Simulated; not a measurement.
# RuF5: one candidate of a structure search, part 2 of 4

Where does this trial cell of RuF5 go when cell and atoms are let free?

DFT PBE, scalar-relativistic, plane waves, PAW. Earlier steps stand in the parts before.

### Step 3. A loose first relaxation

Contents of input.yaml:

```yaml
crystal:
  lattice:
    - [4.02847381, 0.0, 0.0]
    - [0.0, 4.02847381, 0.0]
    - [0.0, 0.0, 5.23347576]
  atoms:
    - { symbol: Ru, position: [0.5, 0.5, 0.5], spin: 1.0 }
    - { symbol: F, position: [0.0, 0.5, 0.5] }
    - { symbol: F, position: [0.5, 0.0, 0.5] }
    - { symbol: F, position: [0.5, 0.5, 0.08777062] }
    - { symbol: F, position: [0.5, 0.5, 0.91222938] }
    - { symbol: F, position: [0.0, 0.0, 0.5] }
basis:
  ecutwfc: 420
kpoints:
  mp_grid: { grid: [4, 4, 4] }
hamiltonian:
  xc: pbe
scf:
  occupations: { method: gaussian, width: 0.1 }
  lower_state_search: "off"
output:
  forces: true
  stress: true
  eigenvalues: true
  populations: true
magnetization:
  spin_polarized: true
relax:
  adjacent_minimum: "off"
  f_tol: 0.04
  max_steps: 70
  cell: { stress_tol: 0.4 }
```

The run is started by

```
$ dft run input.yaml --threads 1 --pin off --max-ram 2560MiB --backend cpu --events-out ev --progress --plain --runs-dir out
```

The program printed:

```text
Warning: RAYON_NUM_THREADS=1 ignored (pool sized by the plan → 1); use --threads N
Engine: dft, aarch64-unknown-linux-gnu
Pseudopotentials: kind: paw
Pseudopotential: Ru, paw, valence charge 16, recommended cutoff 420 eV (normal), Ru.paw
Pseudopotential: F, paw, valence charge 7, recommended cutoff 420 eV (normal), F.paw
Functional definition: PBE
  parameter kappa = 0.804
  parameter beta = 0.06672455060314922
  exchange = pbe_x(kappa = kappa, mu = beta*pi^2/3)
  correlation = pbe_c(beta = beta)
Crystal: 6 atoms, lattice volume = 84.932 Å³
Basis set: ecut = 420 eV, 1625 PW (Γ), exchange–correlation on 54×54×72 points (8 copies of the dense FFT grid, shifted against one another)
Bands: 32, of which v1, the nominal top of the filled ones, is band 26 counted from 1 (25 counted from 0)
Symmetry: 16 space group operations
Space group: P4/mmm (ITA 123), of the structure as read, at distance tolerance 4.4e-5 Å
Magnetic group: BNS 123.339 (UNI 999), of the structure as read, at distance tolerance 4.4e-5 Å
k-points: 18 of 64
Non-local potential: Ru, projectors of the file, l = 0: 3, l = 1: 2, l = 2: 2, l = 3: 1
Non-local potential: F, projectors of the file, l = 0: 2, l = 1: 2, l = 2: 1
PAW form: soft (Blöchl's): semilocal exchange-correlation on the pseudo side does not see the compensation charge
PAW one-centre angular grid: Ru, 590 points (default); XC on 64 Gauss nodes
PAW one-centre angular grid: F, 110 points (default); XC on 64 Gauss nodes
Initial density: superposition of atomic densities (chi_scale 0.1, normalization cell, long waves kept (reshape's long-wave potential 0.16 eV rms))
Starting moments: Σ|m| = 1 μB on 1 of 6 sites
Initial wavefunctions: pseudopotential atomic-orbital guess
Functional: x = pbe(κ = 0.804, μ = 0.2195149727645171), c = pbe(β = 0.06672455060314922)
SCF iter   1: F=—  HF=-9905.949618 eV  |F-HF|=—  |Δ(HF+E_count)|=         —  Δρ=1.75e-1 (↑1.56e-1 ↓1.75e-1)  dr2=1.76e2  dr2_m=3.01e-1  M=0.365 μB ∫|m|=0.402 μB  β_m=0.30  ethr=3.10e-3  ⟨swp⟩=6.1  Hψ=5028  notcnv=0
preconditioner: auto → Resta (q_TF=auto, 2.506 Å⁻¹)  ε∞=4.0  [insulator: Δε(μ)=0.201 eV  Ē_g=14.831 eV  σ=0.100 eV  W_gap=0.81  n_scr=20 (ndim 8)  ℏωp=25.8 eV  f_vac=0.300  D(μ)=0.27/eV (n_scr^D=0)  ε∞_Penn≈4.0]
spin=Collinear: Resta preconditioning applied to the charge; magnetization (m = ρ↑ − ρ↓) channel mixes plain (no charge-response kernel on spin).
SCF iter   2: F=—  HF=-9896.284569 eV  |F-HF|=—  |Δ(HF+E_count)|=    9.67e0  Δρ=9.71e-2 (↑9.71e-2 ↓9.54e-2)  dr2=1.69e1  dr2_m=9.30e-2  M=1.131 μB ∫|m|=1.137 μB  β_m=1.00  ethr=3.10e-3  ⟨swp⟩=5.1  Hψ=3685  notcnv=0  defer=60
preconditioner: auto → none  [metal: Δε(μ)=0.015 eV  Ē_g=15.483 eV  σ=0.100 eV  W_gap=0.08  n_scr=20 (ndim 8)  ℏωp=25.8 eV  f_vac=0.299  D(μ)=5.84/eV (n_scr^D=64)]
SCF iter   3: F=—  HF=-9896.113400 eV  |F-HF|=—  |Δ(HF+E_count)|=   1.71e-1  Δρ=1.40e-1 (↑1.27e-1 ↓1.40e-1)  dr2=6.05e1  dr2_m=3.11e-1  M=0.193 μB ∫|m|=0.276 μB  β_m=0.30  ethr=3.10e-3  ⟨swp⟩=4.1  Hψ=2641  notcnv=0  defer=39
SCF iter   4: F=—  HF=-9894.114603 eV  |F-HF|=—  |Δ(HF+E_count)|=    2.00e0  Δρ=6.94e-2 (↑6.01e-2 ↓6.94e-2)  dr2=1.11e1  dr2_m=1.17e-1  M=1.390 μB ∫|m|=1.394 μB  β_m=1.00  ethr=3.10e-3  ⟨swp⟩=3.6  Hψ=2377  notcnv=0  defer=48
SCF iter   5: F=—  HF=-9892.901407 eV  |F-HF|=—  |Δ(HF+E_count)|=    1.21e0  Δρ=5.06e-2 (↑3.55e-2 ↓5.06e-2)  dr2=6.60e0  dr2_m=2.56e-1  M=2.211 μB ∫|m|=2.214 μB  β_m=1.00  ethr=3.10e-3  ⟨swp⟩=3.3  Hψ=2622  notcnv=0  defer=39
SCF iter   6: F=—  HF=-9892.141622 eV  |F-HF|=—  |Δ(HF+E_count)|=   7.60e-1  Δρ=1.75e-2 (↑1.45e-2 ↓1.75e-2)  dr2=4.50e-1  dr2_m=4.71e-2  M=2.273 μB ∫|m|=2.337 μB  β_m=1.00  ethr=3.10e-3  ⟨swp⟩=2.1  Hψ=1809  notcnv=0  defer=45
SCF iter   7: F=—  HF=-9892.297787 eV  |F-HF|=—  |Δ(HF+E_count)|=   1.56e-1  Δρ=2.27e-2 (↑2.06e-2 ↓2.27e-2)  dr2=1.57e0  dr2_m=6.54e-3  M=2.125 μB ∫|m|=2.184 μB  β_m=0.30  ethr=8.82e-4  ⟨swp⟩=2.7  Hψ=2088  notcnv=0  defer=37
Mixer restart at iter 7: flushing history
spin-set hold released at iteration 7 (site moments contracting): the magnetisation degrees of freedom join the quasi-Newton model from the next iteration; the mixer history was flushed
SCF iter   8: F=—  HF=-9893.126806 eV  |F-HF|=—  |Δ(HF+E_count)|=   8.29e-1  Δρ=5.13e-2 (↑3.69e-2 ↓5.13e-2)  dr2=6.69e0  dr2_m=2.60e-1  M=3.006 μB ∫|m|=3.018 μB  β_m=0.17  ethr=8.82e-4  ⟨swp⟩=3.3  Hψ=2157  notcnv=0  defer=37  recentre
SCF iter   9: F=—  HF=-9892.176108 eV  |F-HF|=—  |Δ(HF+E_count)|=   9.51e-1  Δρ=6.41e-3 (↑6.41e-3 ↓5.83e-3)  dr2=1.52e-2  dr2_m=2.32e-2  M=2.542 μB ∫|m|=2.548 μB  β_m=0.26  ethr=8.82e-4  ⟨swp⟩=2.2  Hψ=2257  notcnv=0  defer=51
SCF iter  10: F=—  HF=-9892.198981 eV  |F-HF|=—  |Δ(HF+E_count)|=   2.29e-2  Δρ=5.98e-3 (↑5.98e-3 ↓5.49e-3)  dr2=7.59e-3  dr2_m=2.28e-2  M=2.595 μB ∫|m|=2.602 μB  β_m=0.27  ethr=2.98e-5  ⟨swp⟩=1.6  Hψ=1528  notcnv=0  defer=44
SCF iter  11: F=—  HF=-9892.223071 eV  |F-HF|=—  |Δ(HF+E_count)|=   2.41e-2  Δρ=5.34e-3 (↑5.05e-3 ↓5.34e-3)  dr2=1.62e-3  dr2_m=2.03e-2  M=2.671 μB ∫|m|=2.680 μB  β_m=0.66  ethr=1.49e-5  ⟨swp⟩=2.1  Hψ=1737  notcnv=0  defer=44
SCF iter  12: F=—  HF=-9892.258329 eV  |F-HF|=—  |Δ(HF+E_count)|=   3.53e-2  Δρ=1.30e-2 (↑1.30e-2 ↓7.04e-3)  dr2=1.47e-1  dr2_m=5.54e-2  M=3.042 μB ∫|m|=3.052 μB  β_m=0.49  ethr=3.18e-6  ⟨swp⟩=3.0  Hψ=2391  notcnv=0  defer=44  recentre
SCF iter  13: F=—  HF=-9892.250487 eV  |F-HF|=—  |Δ(HF+E_count)|=   7.84e-3  Δρ=1.22e-2 (↑1.22e-2 ↓6.75e-3)  dr2=1.13e-1  dr2_m=5.42e-2  M=2.992 μB ∫|m|=3.002 μB  β_m=0.95  ethr=3.18e-6  ⟨swp⟩=2.1  Hψ=2314  notcnv=0  defer=43
SCF iter  14: F=—  HF=-9892.266081 eV  |F-HF|=—  |Δ(HF+E_count)|=   1.56e-2  Δρ=2.07e-2 (↑2.07e-2 ↓1.75e-2)  dr2=9.68e-1  dr2_m=1.05e-1  M=3.017 μB ∫|m|=3.023 μB  β_m=0.98  ethr=3.18e-6  ⟨swp⟩=2.8  Hψ=2277  notcnv=0  defer=43  recentre
SCF iter  15: F=—  HF=-9892.260049 eV  |F-HF|=—  |Δ(HF+E_count)|=   6.03e-3  Δρ=1.97e-2 (↑1.97e-2 ↓1.52e-2)  dr2=7.66e-1  dr2_m=9.86e-2  M=3.005 μB ∫|m|=3.012 μB  β_m=0.37  ethr=3.18e-6  ⟨swp⟩=1.0  Hψ=1296  notcnv=0  defer=40
SCF iter  16: F=—  HF=-9892.246347 eV  |F-HF|=—  |Δ(HF+E_count)|=   1.37e-2  Δρ=1.11e-2 (↑1.11e-2 ↓6.86e-3)  dr2=7.14e-2  dr2_m=5.23e-2  M=2.939 μB ∫|m|=2.949 μB  β_m=0.82  ethr=3.18e-6  ⟨swp⟩=2.4  Hψ=2099  notcnv=0  defer=40
SCF iter  17: F=—  HF=-9892.240474 eV  |F-HF|=—  |Δ(HF+E_count)|=   5.87e-3  Δρ=1.05e-2 (↑1.05e-2 ↓6.61e-3)  dr2=6.85e-2  dr2_m=4.60e-2  M=2.851 μB ∫|m|=2.861 μB  β_m=0.91  ethr=3.18e-6  ⟨swp⟩=2.0  Hψ=2342  notcnv=0  defer=40
SCF iter  18: F=—  HF=-9892.256572 eV  |F-HF|=—  |Δ(HF+E_count)|=   1.61e-2  Δρ=1.17e-2 (↑1.17e-2 ↓8.19e-3)  dr2=1.10e-1  dr2_m=5.66e-2  M=2.990 μB ∫|m|=3.003 μB  β_m=0.14  ethr=3.18e-6  ⟨swp⟩=2.1  Hψ=1888  notcnv=0  defer=40
SCF iter  19: F=—  HF=-9892.237952 eV  |F-HF|=—  |Δ(HF+E_count)|=   1.86e-2  Δρ=5.86e-3 (↑5.86e-3 ↓4.74e-3)  dr2=1.33e-3  dr2_m=2.14e-2  M=2.779 μB ∫|m|=2.790 μB  β_m=0.68  ethr=3.18e-6  ⟨swp⟩=2.5  Hψ=2187  notcnv=0  defer=40
SCF iter  20: F=—  HF=-9892.239951 eV  |F-HF|=—  |Δ(HF+E_count)|=   2.00e-3  Δρ=6.36e-3 (↑6.36e-3 ↓5.63e-3)  dr2=4.69e-3  dr2_m=2.71e-2  M=2.800 μB ∫|m|=2.811 μB  β_m=0.19  ethr=2.62e-6  ⟨swp⟩=2.0  Hψ=2217  notcnv=0  defer=40
SCF iter  21: F=—  HF=-9892.244863 eV  |F-HF|=—  |Δ(HF+E_count)|=   4.91e-3  Δρ=5.01e-3 (↑4.14e-3 ↓5.01e-3)  dr2=1.76e-3  dr2_m=1.53e-2  M=2.848 μB ∫|m|=2.860 μB  β_m=0.92  ethr=2.62e-6  ⟨swp⟩=2.1  Hψ=1966  notcnv=0  defer=40
SCF iter  22: F=—  HF=-9892.263608 eV  |F-HF|=—  |Δ(HF+E_count)|=   1.87e-2  Δρ=1.02e-2 (↑1.02e-2 ↓4.83e-3)  dr2=9.77e-2  dr2_m=2.83e-2  M=3.075 μB ∫|m|=3.090 μB  β_m=0.15  ethr=2.62e-6  ⟨swp⟩=2.4  Hψ=2148  notcnv=0  defer=40  recentre
SCF iter  23: F=—  HF=-9892.255538 eV  |F-HF|=—  |Δ(HF+E_count)|=   8.07e-3  Δρ=3.62e-3 (↑3.62e-3 ↓3.10e-3)  dr2=4.72e-3  dr2_m=7.19e-3  M=2.949 μB ∫|m|=2.966 μB  β_m=0.18  ethr=2.62e-6  ⟨swp⟩=2.1  Hψ=2276  notcnv=0  defer=40
SCF iter  24: F=—  HF=-9892.252140 eV  |F-HF|=—  |Δ(HF+E_count)|=   3.40e-3  Δρ=3.69e-3 (↑3.42e-3 ↓3.69e-3)  dr2=5.40e-3  dr2_m=7.23e-3  M=3.042 μB ∫|m|=3.069 μB  β_m=0.49  ethr=2.62e-6  ⟨swp⟩=2.5  Hψ=2073  notcnv=0  defer=40
SCF iter  25: F=—  HF=-9892.257496 eV  |F-HF|=—  |Δ(HF+E_count)|=   5.36e-3  Δρ=1.57e-3 (↑9.54e-4 ↓1.57e-3)  dr2=1.12e-3  dr2_m=8.15e-4  M=2.975 μB ∫|m|=2.998 μB  β_m=0.68  ethr=2.62e-6  ⟨swp⟩=2.0  Hψ=2061  notcnv=0  defer=42
SCF iter  26: F=—  HF=-9892.257815 eV  |F-HF|=—  |Δ(HF+E_count)|=   3.19e-4  Δρ=1.87e-3 (↑1.87e-3 ↓1.58e-3)  dr2=1.12e-3  dr2_m=2.01e-3  M=2.952 μB ∫|m|=2.974 μB  β_m=0.64  ethr=2.20e-6  ⟨swp⟩=2.0  Hψ=2022  notcnv=0  defer=42
SCF iter  27: F=—  HF=-9892.258135 eV  |F-HF|=—  |Δ(HF+E_count)|=   3.21e-4  Δρ=1.29e-3 (↑1.23e-3 ↓1.29e-3)  dr2=5.03e-4  dr2_m=1.07e-3  M=2.950 μB ∫|m|=2.972 μB  β_m=0.82  ethr=2.19e-6  ⟨swp⟩=1.9  Hψ=1282  notcnv=0  defer=42
SCF iter  28: F=—  HF=-9892.258234 eV  |F-HF|=—  |Δ(HF+E_count)|=   9.92e-5  Δρ=9.75e-4 (↑4.85e-4 ↓9.75e-4)  dr2=2.78e-4  dr2_m=3.90e-4  M=2.972 μB ∫|m|=2.998 μB  β_m=0.59  ethr=9.86e-7  ⟨swp⟩=2.0  Hψ=1979  notcnv=0  defer=42
SCF iter  29: F=—  HF=-9892.258397 eV  |F-HF|=—  |Δ(HF+E_count)|=   1.63e-4  Δρ=3.90e-4 (↑3.15e-4 ↓3.90e-4)  dr2=1.23e-5  dr2_m=9.43e-5  M=2.958 μB ∫|m|=2.984 μB  β_m=0.54  ethr=5.45e-7  ⟨swp⟩=2.0  Hψ=1705  notcnv=0  defer=42
SCF iter  30: F=—  HF=-9892.258872 eV  |F-HF|=—  |Δ(HF+E_count)|=   4.74e-4  Δρ=1.39e-4 (↑9.90e-5 ↓1.39e-4)  dr2=5.40e-6  dr2_m=9.95e-6  M=2.955 μB ∫|m|=2.980 μB  β_m=0.56  ethr=2.41e-8  ⟨swp⟩=2.7  Hψ=2072  notcnv=0  defer=42
SCF iter  31: F=—  HF=-9892.258877 eV  |F-HF|=—  |Δ(HF+E_count)|=   4.78e-6  Δρ=5.84e-5 (↑4.67e-5 ↓5.84e-5)  dr2=1.03e-6  dr2_m=1.85e-6  M=2.953 μB ∫|m|=2.978 μB  β_m=0.78  ethr=1.06e-8  ⟨swp⟩=2.0  Hψ=1538  notcnv=0  defer=42
iter 32 did not close the SCF: its close was put off for a magnetic moment that had not settled (scf_convergence_deferred on its scf_iter line)
SCF iter  32: F=-9892.258878 eV  HF=-9892.258878 eV  |F-HF|=5.46e-8  |Δ(HF+E_count)|=   1.23e-6  Δρ=1.01e-5 (↑9.17e-6 ↓1.01e-5)  dr2=8.05e-8  dr2_m=4.26e-8  M=2.952 μB ∫|m|=2.976 μB  β_m=0.70  ethr=1.96e-10  ⟨swp⟩=10.4  Hψ=6470  notcnv=0
SCF iter  33: F=—  HF=-9892.258878 eV  |F-HF|=—  |Δ(HF+E_count)|=   8.69e-9  Δρ=8.00e-6 (↑8.00e-6 ↓5.82e-6)  dr2=1.10e-7  dr2_m=1.50e-8  M=2.952 μB ∫|m|=2.976 μB  β_m=0.62  ethr=1.58e-10  ⟨swp⟩=2.0  Hψ=1822  notcnv=0
SCF iter  34: F=-9892.258878 eV  HF=-9892.258878 eV  |F-HF|=5.49e-9  |Δ(HF+E_count)|=   5.98e-9  Δρ=2.05e-6 (↑2.05e-6 ↓1.75e-6)  dr2=6.63e-9  dr2_m=1.48e-9  M=2.952 μB ∫|m|=2.976 μB  ethr=1.58e-10  ⟨swp⟩=2.0  Hψ=2941  notcnv=0
SCF 1 converged in 34 iterations: F = -9892.258878 eV  dr2 = 6.63e-9
relax step   1: F+E_penalty+E_count = -9892.25887787 eV  Δ(F+E_penalty+E_count) = +0.000e0 eV  max|allowed force component| = 9.117e1 eV/Å  Δτ_max = 0.0000 Å  P = +71.753 GPa  Ω = 84.932 Å³  (34 SCF iters, dr2 threshold 1.00e-7 eV, accepted)
[... from here on, the SCF cycles and remarks between the steps are left out, and one step in 2 is shown ...]
relax step   2: F+E_penalty+E_count = -9907.57448590 eV  Δ(F+E_penalty+E_count) = -1.532e1 eV  max|allowed force component| = 1.391e1 eV/Å  Δτ_max = 0.1982 Å  P = +20.639 GPa  Ω = 88.789 Å³  energy of the carried Pulay correction = -2.894e-2 eV  (18 SCF iters, dr2 threshold 6.00e-7 eV, accepted)
relax step   4: F+E_penalty+E_count = -9910.43161427 eV  Δ(F+E_penalty+E_count) = -1.632e0 eV  max|allowed force component| = 8.479e0 eV/Å  Δτ_max = 0.0768 Å  P = -0.072 GPa  Ω = 99.659 Å³  energy of the carried Pulay correction = -1.041e-1 eV  (18 SCF iters, dr2 threshold 6.00e-7 eV, accepted)
relax step   6: F+E_penalty+E_count = -9912.37413664 eV  Δ(F+E_penalty+E_count) = -1.355e-1 eV  max|allowed force component| = 5.997e-1 eV/Å  Δτ_max = 0.0070 Å  P = -2.173 GPa  Ω = 103.838 Å³  energy of the carried Pulay correction = -1.306e-1 eV  (8 SCF iters, dr2 threshold 6.00e-7 eV, accepted)
relax step   8: F+E_penalty+E_count = -9912.46246804 eV  Δ(F+E_penalty+E_count) = -3.145e-2 eV  max|allowed force component| = 1.798e-1 eV/Å  Δτ_max = 0.0205 Å  P = +2.012 GPa  Ω = 100.658 Å³  energy of the carried Pulay correction = -1.105e-1 eV  (8 SCF iters, dr2 threshold 6.00e-7 eV, accepted)
relax step  10: F+E_penalty+E_count = -9912.77194964 eV  Δ(F+E_penalty+E_count) = -3.083e-1 eV  max|allowed force component| = 1.862e-2 eV/Å  Δτ_max = 0.0000 Å  P = +4.073 GPa  Ω = 102.196 Å³  stress off target by 7.08e0 GPa  SCF on the basis re-selected at this cell (its energy is not comparable with the rows above)  (9 SCF iters)
relax step  12: F+E_penalty+E_count = -9912.87371829 eV  Δ(F+E_penalty+E_count) = -1.089e-2 eV  max|allowed force component| = 4.189e-2 eV/Å  Δτ_max = 0.0326 Å  P = +0.603 GPa  Ω = 109.815 Å³  energy of the carried Pulay correction = -3.998e-2 eV  (8 SCF iters, dr2 threshold 6.00e-7 eV, accepted)
relax step  14: F+E_penalty+E_count = -9912.94184649 eV  Δ(F+E_penalty+E_count) = -7.666e-2 eV  max|allowed force component| = 4.368e-3 eV/Å  Δτ_max = 0.0000 Å  P = +0.496 GPa  Ω = 111.524 Å³  stress off target by 1.35e0 GPa  SCF on the basis re-selected at this cell (its energy is not comparable with the rows above)  (8 SCF iters)
relax step  16: F+E_penalty+E_count = -9912.94091924 eV  Δ(F+E_penalty+E_count) = +4.157e-3 eV  max|allowed force component| = 1.193e-2 eV/Å  Δτ_max = 0.0189 Å  P = +0.039 GPa  Ω = 115.289 Å³  energy of the carried Pulay correction = -1.627e-2 eV  (7 SCF iters, dr2 threshold 6.00e-7 eV, accepted)
relax step  18: F+E_penalty+E_count = -9912.95741498 eV  Δ(F+E_penalty+E_count) = +3.682e-3 eV  max|allowed force component| = 1.143e-2 eV/Å  Δτ_max = 0.0220 Å  P = +0.017 GPa  Ω = 117.082 Å³  energy of the carried Pulay correction = -6.919e-3 eV  (7 SCF iters, dr2 threshold 6.00e-7 eV, accepted)
relax step  19: F+E_penalty+E_count = -9912.96544809 eV  Δ(F+E_penalty+E_count) = -8.033e-3 eV  max|allowed force component| = 9.828e-3 eV/Å  Δτ_max = 0.0000 Å  P = +0.060 GPa  Ω = 117.082 Å³  stress off target by 1.99e-1 GPa  SCF on the basis re-selected at this cell (its energy is not comparable with the rows above)  (9 SCF iters)
[... 1 line left out ...]
SCF converged after 9 iterations
an eigenvalue changed by more than its tolerance at an iteration that met the thresholds in force, so the SCF went on 2 times, its first undamped step at iteration 7: the last check found none over its tolerance
Magnetization: 2.8757 μB (26.9379 up, 24.0621 down)
Absolute magnetization: 3.0258 μB (∫|ρ↑−ρ↓|, with the PAW one-centre terms)
Spin contamination: 0.0355 ħ² per cell (⟨S²⟩ above its minimum at these occupations)
Per-site moments (μB) at R_I (Å): [(1.509623164483427, 0.75707766986924), (0.08195898947994917, 0.8702269738048063), (0.08195898947994906, 0.8702269738048063), (0.2361254162690874, 0.7570776698692402), (0.23612541626908723, 0.75707766986924), (-0.04671580687184458, 0.8702269738048063)]
Free energy (F): -9912.965448 eV
Harris-Foulkes:  -9912.965448 eV  (|F-HF|=1.71e-10)
Internal energy: -9912.958249 eV  (E = F + TS)
E sigma→0 (E₀):  -9912.961849 eV
Entropy (-TS):   -0.007199 eV (-1.200 meV/atom)
Fermi energy:    -0.502926 eV
--- Per-component energies (eV) ---
  E_band       = -772.727425
  E_kinetic    = 1524.300438
  E_local      = -8599.340532  (includes V_loc(G=0)·N_el)
  E_nonlocal   = 712.816287
  E_hartree    = 3437.076193
  E_xc         = -579.863305
  E_vxc        = -737.568468  (∫ρ·V_xc dr)
  E_paw        = -4459.965206  (= ΣΔE_a)
  E_vpaw       = -547.097334  (= ΣTr[D̂ρ^β])
  E_aug_tail   = 0.009784  (compensation charges beyond the density's cutoff)
  E_ewald      = -1947.991908
  E_smearing   = -0.007199  (= −TS)
  E_closure    = 0.000000  (closes the sum)
  Σ components = -9912.965448   (vs F -9912.965448, Δ=0.00e0)
--- Forces (eV/Å), atoms counted from 1 ---
  atom   1  Ru     0.00000000     0.00000000     0.00000000
  atom   2  F      0.00000000    -0.00000000     0.00000000
  atom   3  F      0.00000000     0.00000000     0.00000000
  atom   4  F      0.00000000     0.00000000     0.00982833
  atom   5  F     -0.00000000    -0.00000000    -0.00982833
  atom   6  F      0.00000000     0.00000000     0.00000000
  max |Σ_I F_I| component: 8.28e-30 eV/Å
--- Stress (GPa, compression-positive) ---
       -0.010319      -0.000000       0.000000
       -0.000000      -0.010319      -0.000000
        0.000000      -0.000000       0.199267
  P = ⅓ Tr σ = 0.0595 GPa (0.595 kbar)
--- Band table (eV; the first three rows and the last of 36) ---
[... 4 lines left out ...]
--- Relaxed structure (15 steps of the walk, 15 accepted, 4 SCFs on fresh bases) ---
  F+E_penalty+E_count = -9912.96544809 eV   max|allowed force component| = 9.828e-3 eV/Å   (the final SCF, on the basis selected at the relaxed cell)
  cell:  # Å, volume = 117.0815 Å³
    - [4.2192822972354245, 2.1456401363420894e-33, 2.0583536664500423e-32]
    - [-1.0314516850796164e-33, 4.2192822972354245, -1.142939477511016e-32]
    - [2.4906090798050223e-32, -1.484816914001724e-32, 6.576747717872422]
  atoms:
    - { symbol: Ru, position: [0.5, 0.5, 0.49999999999999994] }
    - { symbol: F, position: [2.913992992585151e-33, 0.5, 0.49999999999999994] }
    - { symbol: F, position: [0.5, -1.2576305350518786e-34, 0.49999999999999994] }
    - { symbol: F, position: [0.5, 0.5, 0.2209350450290124] }
    - { symbol: F, position: [0.5, 0.5, 0.7790649549709874] }
    - { symbol: F, position: [4.220753782006287e-33, -8.671047581391026e-35, 0.49999999999999994] }
--- Löwdin populations: 6 sites ---
  site symbol       q [e]    m [muB]
     0     Ru     14.2286     2.1187
     1      F      7.3181     0.0966
     2      F      7.3181     0.0966
     3      F      7.3201     0.2796
     4      F      7.3201     0.2796
     5      F      7.3145    -0.0491
  spilling = 0.003537 (of n_electrons = 51.000000)
```

Run time: 3.1 min. Hardware: 1 thread of Arm Neoverse V1, shared host; peak memory 0.42 GiB.

Relaxation path:

```csv
step,E - E(step 1) (eV/cell),largest force component (eV/Å),pressure (GPa),volume (Å³)
1,0.0000,91.1680,71.75,84.93
2,-15.3156,13.9089,20.64,88.79
3,-16.5403,9.8728,9.45,94.05
4,-18.1727,8.4793,-0.07,99.66
5,-19.9797,0.4222,-3.08,105.37
6,-20.1153,0.5997,-2.17,103.84
7,-20.1721,0.0458,-2.28,104.61
8,-20.2036,0.1798,2.01,100.66
9,-20.2048,0.0158,0.07,102.20
10,-20.5131,0.0186,4.07,102.20
11,-20.6040,0.0260,1.52,106.92
12,-20.6148,0.0419,0.60,109.81
13,-20.6063,0.0094,-0.07,111.52
14,-20.6830,0.0044,0.50,111.52
15,-20.6862,0.0003,0.17,113.81
16,-20.6820,0.0119,0.04,115.29
17,-20.7022,0.0158,0.16,115.29
18,-20.6985,0.0114,0.02,117.08
19,-20.7066,0.0098,0.06,117.08
```

Step 1 is the start. Steps 10, 14, 17, 19 each repeat the geometry before them on a plane-wave basis chosen anew, so the energy can jump there without any move. The walk judges its steps with a correction for the finite basis (Pulay term) that this column leaves out, so accepted steps can climb here and lower ones be refused.

|  | before | after | change |
| --- | --- | --- | --- |
| a (Å) | 4.028 | 4.219 | +4.7 % |
| b (Å) | 4.028 | 4.219 | +4.7 % |
| c (Å) | 5.233 | 6.577 | +25.7 % |
| volume (Å³/atom) | 14.16 | 19.51 | +37.9 % |
| shortest distance (Å) | 0.919 | 1.835 | +99.8 % |
| space group (0.01 Å) | P4/mmm | P4/mmm | same |

The end holds layers, chains or molecules that no bond joins, and this functional has no dispersion term, so the space between them comes out too large.

Forces and stress were held to the start's 16 operations: a distortion of lower symmetry was not tested.

Per atom:

```
atom  moment in the atom's sphere (μB)  Löwdin electrons
 Ru1                              1.51             14.23
  F2                              0.08              7.32
  F3                              0.08              7.32
  F4                              0.24              7.32
  F5                              0.24              7.32
  F6                             -0.05              7.31
```

The Löwdin counts miss 0.18 of the 51 electrons, which the atomic orbitals do not span, so they are no charges.

[end of part 2 of 4]
